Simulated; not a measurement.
**CH₂OSSi with the probe Cl-: a probe moved round a molecule**

Computed with an electronic-structure code. Level: RKS BHLYP-D4/def2-SVPD.

## Step 1: The system as given

SMILES `O=C1[SiH2]S1`, 6 atoms, charge 0, spin multiplicity 1.

Atoms are counted from 1 here; the program's logs count them from 0.

Bond lengths: O1–C2 1.197 Å, C2–Si3 1.866 Å, C2–S4 1.874 Å, Si3–S4 2.175 Å, Si3–H5 1.497 Å, Si3–H6 1.497 Å. Angles: O1–C2–Si3 156.2°, O1–C2–S4 132.7°, Si3–C2–S4 71.1°, C2–Si3–S4 54.6°, C2–Si3–H5 120.4°, C2–Si3–H6 120.4°, S4–Si3–H5 117.5°, S4–Si3–H6 117.5°, H5–Si3–H6 113.8°, C2–S4–Si3 54.3°.

As a file:

```xyz
6
charge 0, multiplicity 1
O    -0.64749   -2.11778    0.53450
C    -0.45973   -0.99710    0.15673
Si    0.45393    0.62232    0.00411
S    -1.44348    0.15201   -0.94911
H     1.66101    0.73019   -0.87513
H     0.43575    1.61037    1.12890
```

This geometry comes from a loose relaxation at PBE in a small basis, which is not shown.

## Step 4: The grid

The probe is moved over a plane parallel to the molecule's main plane, 4.33 Å above it (x and y are the axes of that plane, centred on the molecule).

The axes are (1) x of the probe's Cl atom: 11 values from −3.25 Å; (2) y of the probe's Cl atom: 9 values from −2.60 Å.

Nothing else is relaxed (molecule and probe rigid). Energies count from molecule and probe far apart, each relaxed in its own basis (no counterpoise correction). Points are written as (first, second).

The probe Cl- moves over a plane: parallel to the molecule's main plane, 4.33 Å above it. The molecule is turned into the frame of its main axes, as the inputs below show.

(The set-up runs are not shown.)

## Step 5: The run at (0.65 Å, −0.65 Å)

Input file input.yaml:

```yaml
crystal:
  periodic: [false, false, false]
  atoms:
    - { symbol: O, position_ang: [1.623297, 0.056247, -7.0e-06] }
    - { symbol: C, position_ang: [0.450801, 0.128819, 1.2e-05] }
    - { symbol: Si, position_ang: [-1.198068, 0.967262, -3.0e-06] }
    - { symbol: S, position_ang: [-0.876031, -1.152328, -2.0e-06] }
    - { symbol: H, position_ang: [-1.703258, 1.592934, -1.231928] }
    - { symbol: H, position_ang: [-1.703229, 1.592972, 1.231914] }
    - { symbol: Cl, position_ang: [0.65, -0.65, 4.33] }
total_charge: -1
basis:
  gaussian: { orbitals: def2-SVPD }
hamiltonian:
  xc: { name: BHLYP }
  dispersion: d4
output:
  forces: true
```

On the command line:

```
> dft run input.yaml --threads 1 --pin off --max-ram 2560MiB --backend cpu --events-out ev --progress --plain --runs-dir out
```

Q: Estimate wall time and peak memory on 1 thread of Intel Xeon Platinum 8488C (Sapphire Rapids), shared host.

About 5.5 s, with a peak of 0.35 GiB.
